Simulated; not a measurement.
# Sr3CaF8: the cell at several levels of theory

Aim: relax Sr3CaF8 in the fluorite host structure with PBE, r2SCAN and PBEsol and see how far the functionals disagree on the cell. This is a trial cell built on a prototype, not taken from a measured structure, and it needn't be the compound's ground state.

Code: an electronic-structure code. PAW datasets, plane waves, zero pressure. Simulation only: spin-unpolarised, and no claim that this is the phase found in nature.

### 1 The system as given

It is orthorhombic, Cmmm (No. 65); conventional cell a = 8.104 Å, b = 11.461 Å, c = 4.052 Å, 15.68 Å³ an atom. Near Ca stand 8 F at 2.48 Å; near F stand 4 Sr at 2.48 Å; near F stand 2 Ca at 2.48 Å and 2 Sr at 2.48 Å; near Sr stand 8 F at 2.48 Å; near F stand 3 Sr at 2.48 Å and 1 Ca at 2.48 Å.

As a file:

```
Ca F Sr
1.0
     4.05202   -5.73043    0.00000
     4.05202    5.73043    0.00000
     0.00000    0.00000    4.05202
Ca F Sr
1 8 3
Direct
  0.00000 0.00000 0.00000
  0.37500 0.62500 0.50000
  0.12500 0.87500 0.50000
  0.87500 0.62500 0.00000
  0.62500 0.87500 0.00000
  0.37500 0.12500 0.00000
  0.12500 0.37500 0.00000
  0.87500 0.12500 0.50000
  0.62500 0.37500 0.50000
  0.50000 0.00000 0.50000
  0.00000 0.50000 0.50000
  0.50000 0.50000 0.00000
```

### 2 Relaxing with PBE

The input, input.yaml:

```yaml
crystal:
  lattice:
    - [4.05202292, -5.73042577, 0.0]
    - [4.05202292, 5.73042577, 0.0]
    - [0.0, 0.0, 4.05202292]
  atoms:
    - { symbol: Ca, position: [0.0, 0.0, 0.0] }
    - { symbol: F, position: [0.375, 0.625, 0.5] }
    - { symbol: F, position: [0.125, 0.875, 0.5] }
    - { symbol: Sr, position: [0.5, 0.0, 0.5] }
    - { symbol: F, position: [0.875, 0.625, 0.0] }
    - { symbol: F, position: [0.625, 0.875, 0.0] }
    - { symbol: Sr, position: [0.0, 0.5, 0.5] }
    - { symbol: F, position: [0.375, 0.125, 0.0] }
    - { symbol: F, position: [0.125, 0.375, 0.0] }
    - { symbol: Sr, position: [0.5, 0.5, 0.0] }
    - { symbol: F, position: [0.875, 0.125, 0.5] }
    - { symbol: F, position: [0.625, 0.375, 0.5] }
kpoints:
  mp_grid: { grid: [4, 4, 6] }
hamiltonian:
  xc: pbe
scf:
  occupations: { method: fermi_dirac, width: 0.02 }
relax:
  f_tol: 0.005
  cell: {}
```

Standard output:

```text
Engine: dft, x86_64-unknown-linux-gnu
Pseudopotentials: kind: paw
Pseudopotential: Ca, paw, valence charge 10, recommended cutoff 420 eV (normal), Ca.paw
Pseudopotential: F, paw, valence charge 7, recommended cutoff 420 eV (normal), F.paw
Pseudopotential: Sr, paw, valence charge 10, recommended cutoff 420 eV (normal), Sr.paw
Functional definition: PBE
  parameter kappa = 0.804
  parameter beta = 0.06672455060314922
  exchange = pbe_x(kappa = kappa, mu = beta*pi^2/3)
  correlation = pbe_c(beta = beta)
Crystal: 12 atoms, lattice volume = 188.174 Å³
Basis set: ecut = 420 eV, 3699 PW (Γ), exchange–correlation on 96×96×60 points (8 copies of the dense FFT grid, shifted against one another)
Bands: 60, of which v1, the nominal top of the filled ones, is band 48 counted from 1 (47 counted from 0)
Symmetry: 8 space group operations
Space group: Cmmm (ITA 65), of the structure as read, at distance tolerance 5.7e-5 Å
k-points: 28 of 96
Non-local potential: Ca, projectors of the file, l = 0: 3, l = 1: 2, l = 2: 2
Non-local potential: F, projectors of the file, l = 0: 2, l = 1: 2, l = 2: 1
Non-local potential: Sr, projectors of the file, l = 0: 3, l = 1: 2, l = 2: 2
PAW form: soft (Blöchl's): semilocal exchange-correlation on the pseudo side does not see the compensation charge
PAW one-centre angular grid: Ca, 110 points (default); XC on 64 Gauss nodes
PAW one-centre angular grid: F, 110 points (default); XC on 64 Gauss nodes
PAW one-centre angular grid: Sr, 110 points (default); XC on 64 Gauss nodes
Initial density: superposition of atomic densities (neutral atoms: chi_scale 0, normalization atom), corrected by the library's trained network
Initial wavefunctions: pseudopotential atomic-orbital guess
Functional: x = pbe(κ = 0.804, μ = 0.2195149727645171), c = pbe(β = 0.06672455060314922)
SCF iter   1: F=—  HF=-18941.151341 eV  |F-HF|=—  |Δ(HF+E_count)|=         —  Δρ=4.58e-4  dr2=2.48e-4  ethr=1.77e-3  ⟨swp⟩=11.5  Hψ=9793  notcnv=0  defer=1
preconditioner: auto → Resta (q_TF=auto, 2.439 Å⁻¹)  ε∞=3.2  [insulator: Δε(μ)=6.949 eV  Ē_g=17.068 eV  σ=0.020 eV  W_gap=1.00  n_scr=48 (ndim 8)  ℏωp=25.4 eV  f_vac=0.127  D(μ)=0.00/eV (n_scr^D=0)  ε∞_Penn≈3.2]
SCF iter   2: F=—  HF=-18941.158328 eV  |F-HF|=—  |Δ(HF+E_count)|=   6.99e-3  Δρ=4.78e-4  dr2=3.02e-4  ethr=2.58e-7  ⟨swp⟩=3.6  Hψ=5137  notcnv=0  defer=134
SCF iter   3: F=—  HF=-18941.158404 eV  |F-HF|=—  |Δ(HF+E_count)|=   7.63e-5  Δρ=2.10e-4  dr2=7.85e-5  ethr=2.58e-7  ⟨swp⟩=2.0  Hψ=2167  notcnv=0  defer=134
SCF iter   4: F=—  HF=-18941.159357 eV  |F-HF|=—  |Δ(HF+E_count)|=   9.52e-4  Δρ=8.42e-5  dr2=1.21e-5  ethr=8.17e-8  ⟨swp⟩=2.0  Hψ=2826  notcnv=0  defer=134
SCF iter   5: F=—  HF=-18941.159357 eV  |F-HF|=—  |Δ(HF+E_count)|=   6.49e-7  Δρ=5.35e-5  dr2=4.90e-6  ethr=1.26e-8  ⟨swp⟩=2.0  Hψ=2174  notcnv=0  defer=134
SCF iter   6: F=—  HF=-18941.159357 eV  |F-HF|=—  |Δ(HF+E_count)|=   7.25e-7  Δρ=3.06e-5  dr2=1.61e-6  ethr=5.11e-9  ⟨swp⟩=2.0  Hψ=2168  notcnv=0  defer=134
SCF iter   7: F=—  HF=-18941.159357 eV  |F-HF|=—  |Δ(HF+E_count)|=   2.40e-7  Δρ=1.32e-5  dr2=3.20e-7  ethr=1.68e-9  ⟨swp⟩=2.0  Hψ=2180  notcnv=0  defer=134
SCF iter   8: F=-18941.159356 eV  HF=-18941.159356 eV  |F-HF|=3.41e-9  |Δ(HF+E_count)|=   8.22e-8  Δρ=1.59e-6  dr2=4.75e-9  ethr=1.04e-10  ⟨swp⟩=3.2  Hψ=6800  notcnv=0
SCF 1 converged in 8 iterations: F = -18941.159356 eV  dr2 = 4.75e-9
relax step   1: F+E_penalty+E_count = -18941.15935642 eV  Δ(F+E_penalty+E_count) = +0.000e0 eV  max|allowed force component| = 5.631e-1 eV/Å  Δτ_max = 0.0000 Å  P = +1.942 GPa  Ω = 188.174 Å³  (8 SCF iters, dr2 threshold 1.00e-7 eV, accepted)
Crystal: 12 atoms, lattice volume = 194.872 Å³
Basis set: ecut = 420 eV, 3811 PW (Γ), exchange–correlation on 96×96×60 points (8 copies of the dense FFT grid, shifted against one another)
Initial density: handed on by an earlier stage of this run
Initial wavefunctions: those handed on with the density
iter 1 solved again at ethr=1.27e-4 eV; its pass at ethr=3.10e-3 eV (dr2=1.22e-1 eV) is discarded
SCF iter   1: F=—  HF=-18941.244432 eV  |F-HF|=—  |Δ(HF+E_count)|=         —  Δρ=1.23e-2  dr2=1.23e-1  ethr=1.27e-4  ⟨swp⟩=3.1  Hψ=9133  notcnv=0
preconditioner: auto → Resta (q_TF=auto, 2.425 Å⁻¹)  ε∞=3.1  [insulator: Δε(μ)=6.514 eV  Ē_g=17.105 eV  σ=0.020 eV  W_gap=1.00  n_scr=56 (ndim 8)  ℏωp=25.0 eV  f_vac=0.137  D(μ)=0.00/eV (n_scr^D=0)  ε∞_Penn≈3.1]
SCF iter   2: F=—  HF=-18941.213986 eV  |F-HF|=—  |Δ(HF+E_count)|=   3.04e-2  Δρ=5.98e-3  dr2=3.15e-2  ethr=1.27e-4  ⟨swp⟩=4.3  Hψ=3378  notcnv=0
SCF iter   3: F=—  HF=-18941.206342 eV  |F-HF|=—  |Δ(HF+E_count)|=   7.64e-3  Δρ=1.10e-3  dr2=1.93e-3  ethr=3.28e-5  ⟨swp⟩=3.1  Hψ=5439  notcnv=0  defer=98
SCF iter   4: F=—  HF=-18941.206231 eV  |F-HF|=—  |Δ(HF+E_count)|=   1.10e-4  Δρ=9.32e-4  dr2=1.05e-3  ethr=2.01e-6  ⟨swp⟩=2.1  Hψ=2749  notcnv=0  defer=98
SCF iter   5: F=—  HF=-18941.207561 eV  |F-HF|=—  |Δ(HF+E_count)|=   1.33e-3  Δρ=1.40e-4  dr2=2.52e-5  ethr=1.09e-6  ⟨swp⟩=2.0  Hψ=2945  notcnv=0  defer=203
SCF iter   6: F=—  HF=-18941.207591 eV  |F-HF|=—  |Δ(HF+E_count)|=   3.04e-5  Δρ=4.60e-5  dr2=2.88e-6  ethr=2.63e-8  ⟨swp⟩=2.0  Hψ=2688  notcnv=0  defer=203
SCF iter   7: F=-18941.207592 eV  HF=-18941.207592 eV  |F-HF|=1.78e-7  |Δ(HF+E_count)|=   1.28e-6  Δρ=2.91e-5  dr2=9.72e-7  ethr=1.25e-9  ⟨swp⟩=5.0  Hψ=6382  notcnv=0
SCF 2 converged in 7 iterations: F = -18941.207592 eV  dr2 = 9.72e-7
relax step   2: F+E_penalty+E_count = -18941.20759202 eV  Δ(F+E_penalty+E_count) = -4.824e-2 eV  max|allowed force component| = 4.785e-1 eV/Å  Δτ_max = 0.1340 Å  P = -1.105 GPa  Ω = 194.872 Å³  energy of the carried Pulay correction = -2.024e-2 eV  (7 SCF iters, dr2 threshold 1.20e-6 eV, accepted)
Crystal: 12 atoms, lattice volume = 192.424 Å³
iter 1 solved again at ethr=2.46e-5 eV; its pass at ethr=3.10e-3 eV (dr2=2.36e-2 eV) is discarded
SCF iter   1: F=—  HF=-18941.289616 eV  |F-HF|=—  |Δ(HF+E_count)|=         —  Δρ=5.39e-3  dr2=2.33e-2  ethr=2.46e-5  ⟨swp⟩=3.8  Hψ=8923  notcnv=0  defer=1
preconditioner: auto → Resta (q_TF=auto, 2.430 Å⁻¹)  ε∞=3.2  [insulator: Δε(μ)=6.659 eV  Ē_g=17.112 eV  σ=0.020 eV  W_gap=1.00  n_scr=48 (ndim 8)  ℏωp=25.1 eV  f_vac=0.127  D(μ)=0.00/eV (n_scr^D=0)  ε∞_Penn≈3.2]
SCF iter   2: F=—  HF=-18941.283561 eV  |F-HF|=—  |Δ(HF+E_count)|=   6.06e-3  Δρ=2.58e-3  dr2=4.89e-3  ethr=2.43e-5  ⟨swp⟩=2.0  Hψ=2563  notcnv=0  defer=213
SCF iter   3: F=—  HF=-18941.282456 eV  |F-HF|=—  |Δ(HF+E_count)|=   1.11e-3  Δρ=8.46e-4  dr2=9.00e-4  ethr=5.09e-6  ⟨swp⟩=2.1  Hψ=2714  notcnv=0  defer=213
SCF iter   4: F=—  HF=-18941.283669 eV  |F-HF|=—  |Δ(HF+E_count)|=   1.21e-3  Δρ=2.31e-4  dr2=1.07e-4  ethr=9.38e-7  ⟨swp⟩=2.0  Hψ=2766  notcnv=0  defer=224
SCF iter   5: F=—  HF=-18941.283666 eV  |F-HF|=—  |Δ(HF+E_count)|=   3.07e-6  Δρ=4.93e-5  dr2=5.59e-6  ethr=1.11e-7  ⟨swp⟩=2.1  Hψ=2133  notcnv=0  defer=224
SCF iter   6: F=—  HF=-18941.283670 eV  |F-HF|=—  |Δ(HF+E_count)|=   3.84e-6  Δρ=3.87e-5  dr2=1.67e-6  ethr=1.25e-9  ⟨swp⟩=5.0  Hψ=6527  notcnv=0
SCF iter   7: F=-18941.283670 eV  HF=-18941.283670 eV  |F-HF|=1.17e-7  |Δ(HF+E_count)|=   1.65e-7  Δρ=7.62e-6  dr2=8.45e-8  ethr=1.25e-9  ⟨swp⟩=5.0  Hψ=5565  notcnv=0
SCF 3 converged in 7 iterations: F = -18941.283670 eV  dr2 = 8.45e-8
relax step   3: F+E_penalty+E_count = -18941.28366974 eV  Δ(F+E_penalty+E_count) = -7.608e-2 eV  max|allowed force component| = 1.821e-2 eV/Å  Δτ_max = 0.0606 Å  P = -0.150 GPa  Ω = 192.424 Å³  energy of the carried Pulay correction = -1.293e-2 eV  (7 SCF iters, dr2 threshold 1.20e-6 eV, accepted)
[... 10 lines left out ...]
relax step   4: F+E_penalty+E_count = -18941.28502742 eV  Δ(F+E_penalty+E_count) = -1.358e-3 eV  max|allowed force component| = 2.517e-3 eV/Å  Δτ_max = 0.0027 Å  P = -0.029 GPa  Ω = 192.115 Å³  energy of the carried Pulay correction = -1.200e-2 eV  (5 SCF iters, dr2 threshold 1.26e-7 eV, accepted)
[... 11 lines left out ...]
relax step   5: F+E_penalty+E_count = -18941.29901121 eV  Δ(F+E_penalty+E_count) = -1.398e-2 eV  max|allowed force component| = 2.654e-3 eV/Å  Δτ_max = 0.0000 Å  P = +0.127 GPa  Ω = 192.115 Å³  stress off target by 1.46e-1 GPa  SCF on the basis re-selected at this cell (its energy is not comparable with the rows above)  (7 SCF iters)
[... 10 lines left out ...]
relax step   6: F+E_penalty+E_count = -18941.29812698 eV  Δ(F+E_penalty+E_count) = +8.842e-4 eV  max|allowed force component| = 1.442e-3 eV/Å  Δτ_max = 0.0007 Å  P = +0.002 GPa  Ω = 192.452 Å³  energy of the carried Pulay correction = -1.029e-3 eV  (5 SCF iters, dr2 threshold 5.33e-8 eV, accepted)
iter 1 solved again at ethr=7.00e-7 eV; its pass at ethr=3.10e-3 eV (dr2=6.72e-4 eV) is discarded
SCF iter   1: F=—  HF=-18941.297645 eV  |F-HF|=—  |Δ(HF+E_count)|=         —  Δρ=2.56e-5  dr2=3.73e-7  ethr=7.00e-7  ⟨swp⟩=3.9  Hψ=14586  notcnv=0
eigensolver tolerance schedule: the retry pair's looser diagonalisation over-reported the residual by 1803.40 of it (diagonalisation noise at 0.69 of the residual, at the tolerance the schedule requests for it); recorded, not acted on — ethr = c·dr2/N_el stays at c = 1.0e-1
preconditioner: auto → Resta (q_TF=auto, 2.430 Å⁻¹)  ε∞=3.2  [insulator: Δε(μ)=6.722 eV  Ē_g=17.118 eV  σ=0.020 eV  W_gap=1.00  n_scr=48 (ndim 8)  ℏωp=25.1 eV  f_vac=0.130  D(μ)=0.00/eV (n_scr^D=0)  ε∞_Penn≈3.2]
SCF iter   2: F=—  HF=-18941.299041 eV  |F-HF|=—  |Δ(HF+E_count)|=   1.40e-3  Δρ=1.41e-5  dr2=1.67e-7  ethr=3.88e-10  ⟨swp⟩=4.2  Hψ=4676  notcnv=0
SCF iter   3: F=—  HF=-18941.299042 eV  |F-HF|=—  |Δ(HF+E_count)|=   6.06e-7  Δρ=8.17e-6  dr2=3.95e-8  ethr=1.74e-10  ⟨swp⟩=2.0  Hψ=2278  notcnv=0
SCF iter   4: F=—  HF=-18941.299043 eV  |F-HF|=—  |Δ(HF+E_count)|=   7.09e-7  Δρ=1.90e-6  dr2=4.46e-9  ethr=4.11e-11  ⟨swp⟩=2.0  Hψ=3008  notcnv=0
SCF iter   5: F=—  HF=-18941.299043 eV  |F-HF|=—  |Δ(HF+E_count)|=   1.21e-8  Δρ=7.92e-7  dr2=7.82e-10  ethr=4.65e-12  ⟨swp⟩=2.0  Hψ=2903  notcnv=0
SCF iter   6: F=—  HF=-18941.299043 eV  |F-HF|=—  |Δ(HF+E_count)|=   1.77e-9  Δρ=3.98e-7  dr2=1.71e-10  ethr=1.00e-12  ⟨swp⟩=2.0  Hψ=2691  notcnv=0
SCF iter   7: F=-18941.299043 eV  HF=-18941.299043 eV  |F-HF|=3.64e-11  |Δ(HF+E_count)|=  1.82e-10  Δρ=2.22e-7  dr2=5.11e-11  ethr=1.00e-12  ⟨swp⟩=6.4  Hψ=6549  notcnv=0
SCF 7 converged in 7 iterations: F = -18941.299043 eV  dr2 = 5.11e-11
relax step   7: F+E_penalty+E_count = -18941.29904273 eV  Δ(F+E_penalty+E_count) = -9.158e-4 eV  max|allowed force component| = 1.472e-3 eV/Å  Δτ_max = 0.0000 Å  P = +0.008 GPa  Ω = 192.452 Å³  stress off target by 1.37e-2 GPa  SCF on the basis re-selected at this cell (its energy is not comparable with the rows above)  (7 SCF iters)
basis re-selected at this cell: Δ(F+E_penalty+E_count) = -9.158e-4 eV, ΔP = +0.005 GPa vs the last step (what re-selecting the basis moved, of the pressure what is left beyond the Pulay correction that the steps carried, after the strain that the cell walked since its last selection, with what the two solves' SCF thresholds leave and, on support functions, any second-order correction that the steps lacked; it is no measure of the basis error at this ecutwfc). This SCF's stress stands 1.37e-2 GPa from its target on what of the cell is left free (relax.cell.stress_tol is 5.00e-2 GPa) and its largest allowed force component is 1.47e-3 eV/Å (relax.f_tol is 5.00e-3 eV/Å): within both
SCF converged after 7 iterations
Free energy (F): -18941.299043 eV
Harris-Foulkes:  -18941.299043 eV  (|F-HF|=3.64e-11)
Internal energy: -18941.299043 eV  (E = F + TS)
E sigma→0 (E₀):  -18941.299043 eV
Fermi energy:    6.392929 eV
--- Per-component energies (eV) ---
  E_band       = -646.533026
  E_kinetic    = 2673.698119
  E_local      = -7317.724899  (includes V_loc(G=0)·N_el)
  E_nonlocal   = 1256.761126
  E_hartree    = 2470.765379
  E_xc         = -1303.704968
  E_vxc        = -1485.785165  (∫ρ·V_xc dr)
  E_paw        = -10546.379208  (= ΣΔE_a)
  E_vpaw       = -715.029948  (= ΣTr[D̂ρ^β])
  E_aug_tail   = 0.016611  (compensation charges beyond the density's cutoff)
  E_ewald      = -6174.731203
  E_smearing   = -0.000000  (= −TS)
  E_closure    = -0.000000  (closes the sum)
  Σ components = -18941.299043   (vs F -18941.299043, Δ=0.00e0)
--- Forces (eV/Å), atoms counted from 1 ---
  atom   1  Ca    -0.00000000    -0.00000000     0.00000000
  atom   2  F      0.00000000    -0.00072317     0.00000000
  atom   3  F     -0.00000000     0.00147187    -0.00000000
  atom   4  Sr     0.00000000    -0.00000000     0.00000000
  atom   5  F     -0.00006707     0.00033773     0.00000000
  atom   6  F     -0.00006707    -0.00033773    -0.00000000
  atom   7  Sr     0.00000000     0.00000000     0.00000000
  atom   8  F      0.00006707     0.00033773     0.00000000
  atom   9  F      0.00006707    -0.00033773    -0.00000000
  atom  10  Sr     0.00000000     0.00000000     0.00000000
  atom  11  F      0.00000000    -0.00147187     0.00000000
  atom  12  F     -0.00000000     0.00072317    -0.00000000
  max |Σ_I F_I| component: 8.67e-19 eV/Å
--- Stress (GPa, compression-positive) ---
        0.005980       0.000000      -0.000000
        0.000000       0.013743       0.000000
       -0.000000       0.000000       0.003447
  P = ⅓ Tr σ = 0.0077 GPa (0.077 kbar)
--- Band table (eV; the first three rows and the last of 28) ---
  k-point 0: bands = ["-33.3434", "-27.3597", "-27.2317", "-27.2181", "-16.8035", "-16.6408", "-16.6379", "-16.5664", "-16.4418", "-16.3326", "-16.1263", "-15.9988", "-14.3157", "-14.1666", "-14.1089", "-9.4330", "-9.3768", "-9.3144", "-9.2614", "-9.2586", "-9.2452", "-9.1305", "-9.1222", "-8.9637", "0.7963", "1.1510", "1.1556", "1.1591", "1.6745", "1.6867", "1.7023", "1.7483", "1.8139", "1.8237", "1.8959", "1.9886", "2.0179", "2.0872", "2.2614", "2.3308", "2.3683", "2.4553", "2.6765", "2.6980", "2.8063", "2.8317", "2.8359", "3.0168", "9.7387", "11.0135", "12.1049", "12.1469", "12.5131", "12.5361", "12.8895", "12.8896", "13.0060", "13.0071", "13.0140", "13.0976"]
  k-point 1: bands = ["-33.3421", "-27.3531", "-27.2285", "-27.2134", "-16.7715", "-16.6697", "-16.6267", "-16.5361", "-16.4733", "-16.3650", "-16.2096", "-16.0189", "-14.2294", "-14.1644", "-14.1449", "-9.3907", "-9.3610", "-9.3429", "-9.2794", "-9.2277", "-9.2243", "-9.1652", "-9.1280", "-9.0145", "0.9169", "1.2073", "1.2303", "1.3112", "1.5734", "1.5757", "1.5858", "1.7225", "1.7406", "1.8310", "1.8456", "1.9126", "2.1793", "2.2703", "2.3130", "2.3622", "2.3795", "2.4669", "2.6925", "2.7269", "2.7332", "2.7704", "2.8139", "2.9935", "10.1822", "11.1450", "11.8514", "11.9884", "12.2218", "12.5410", "12.5948", "12.6197", "12.9884", "13.1218", "13.1816", "13.2400"]
  k-point 2: bands = ["-33.3397", "-27.3397", "-27.2222", "-27.2038", "-16.7275", "-16.7071", "-16.6040", "-16.5278", "-16.4566", "-16.4292", "-16.3656", "-16.0774", "-14.2177", "-14.1600", "-14.0738", "-9.4049", "-9.3383", "-9.3215", "-9.3035", "-9.2190", "-9.1863", "-9.1664", "-9.1311", "-9.1167", "1.1866", "1.2120", "1.3023", "1.3882", "1.4041", "1.5296", "1.5774", "1.6377", "1.7536", "1.9362", "1.9950", "2.0988", "2.1011", "2.1746", "2.2459", "2.2764", "2.3774", "2.4724", "2.6910", "2.7747", "2.7954", "2.8139", "2.8394", "2.9582", "11.1137", "11.4119", "11.4678", "11.4954", "12.3526", "12.4436", "12.7284", "12.7438", "12.8210", "13.1553", "13.1988", "13.5300"]
  k-point 27: bands = ["-33.3385", "-27.3329", "-27.2189", "-27.1991", "-16.8565", "-16.7377", "-16.5699", "-16.5591", "-16.5062", "-16.3796", "-16.2905", "-16.0480", "-14.2651", "-14.1783", "-14.0190", "-9.4410", "-9.4166", "-9.3976", "-9.3699", "-9.2501", "-9.1670", "-9.1506", "-9.0353", "-8.9842", "0.7616", "0.8326", "1.6232", "1.6545", "1.6848", "1.7032", "1.7215", "1.8131", "1.8300", "1.8384", "1.9270", "1.9829", "2.0275", "2.0654", "2.3391", "2.3984", "2.4017", "2.4363", "2.6202", "2.6523", "2.7126", "2.7372", "2.9657", "3.0116", "10.8607", "11.1122", "12.2084", "12.3096", "12.4015", "12.5036", "12.7569", "12.9456", "12.9973", "13.0741", "13.0789", "13.2834"]
--- Relaxed structure (5 steps of the walk, 5 accepted, 2 SCFs on fresh bases) ---
  F+E_penalty+E_count = -18941.29904273 eV   max|allowed force component| = 1.472e-3 eV/Å   (the final SCF, on the basis selected at the relaxed cell)
  cell:  # Å, volume = 192.4517 Å³
    - [4.076382872279859, -5.777416727854485, -5.264556157199226e-18]
    - [4.076382872279859, 5.777416727854485, 5.264556157199229e-18]
    - [1.3277921705572503e-33, 3.722603357725441e-18, 4.08585575543408]
  atoms:
    - { symbol: Ca, position: [8.832427737999389e-20, 4.824929860711573e-19, -2.1722734231121498e-35] }
    - { symbol: F, position: [0.3743574637123489, 0.6256425362876511, 0.5] }
    - { symbol: F, position: [0.11880265503820348, 0.8811973449617965, 0.5] }
    - { symbol: Sr, position: [0.5, -1.6108424980743413e-19, 0.5] }
    - { symbol: F, position: [0.8805424882958043, 0.6363659508132348, 4.571687292210875e-19] }
    - { symbol: F, position: [0.6363659508132348, 0.8805424882958043, -4.571687292210873e-19] }
    - { symbol: Sr, position: [1.61084249807434e-19, 0.5, 0.5] }
    - { symbol: F, position: [0.3636340491867654, 0.11945751170419593, 4.571687292210872e-19] }
    - { symbol: F, position: [0.11945751170419593, 0.3636340491867654, -4.571687292210877e-19] }
    - { symbol: Sr, position: [0.5, 0.5, -8.837001051031386e-35] }
    - { symbol: F, position: [0.8811973449617965, 0.11880265503820348, 0.5] }
    - { symbol: F, position: [0.6256425362876511, 0.3743574637123489, 0.5] }
```

It took 9.8 s on 1 × NVIDIA H100 80GB HBM3 with 2 threads of AMD EPYC 7R13 (Zen 3), shared host; peak host memory 1.3 GiB.

Ionic steps:

| step | energy change (meV/atom) | largest force (eV/Å) | pressure (GPa) | volume (Å³/atom) |
| --- | --- | --- | --- | --- |
| 1 | 0.0 | 0.5631 | 1.94 | 15.681 |
| 2 | -4.0 | 0.4785 | -1.11 | 16.239 |
| 3 | -10.4 | 0.0182 | -0.15 | 16.035 |
| 4 | -10.5 | 0.0025 | -0.03 | 16.010 |
| 5 | -11.6 | 0.0027 | 0.13 | 16.010 |
| 6 | -11.6 | 0.0014 | 0.00 | 16.038 |
| 7 | -11.6 | 0.0015 | 0.01 | 16.038 |

Steps 5, 7 solve the same cell on a plane-wave basis chosen anew, so the energy can jump there without a move.

The table lists every geometry solved, with passes on a fresh basis, whose energies don't compare exactly with the rows above.

|  | before | after | change |
| --- | --- | --- | --- |
| a (Å) | 8.104 | 8.153 | +0.60 % |
| b (Å) | 11.461 | 11.555 | +0.82 % |
| c (Å) | 4.052 | 4.086 | +0.83 % |
| volume (Å³/atom) | 15.681 | 16.038 | +2.27 % |
| shortest distance (Å) | 2.481 | 2.422 | -2.37 % |
| space group | Cmmm | Cmmm | same |

(Continued in part 2 of 3.)
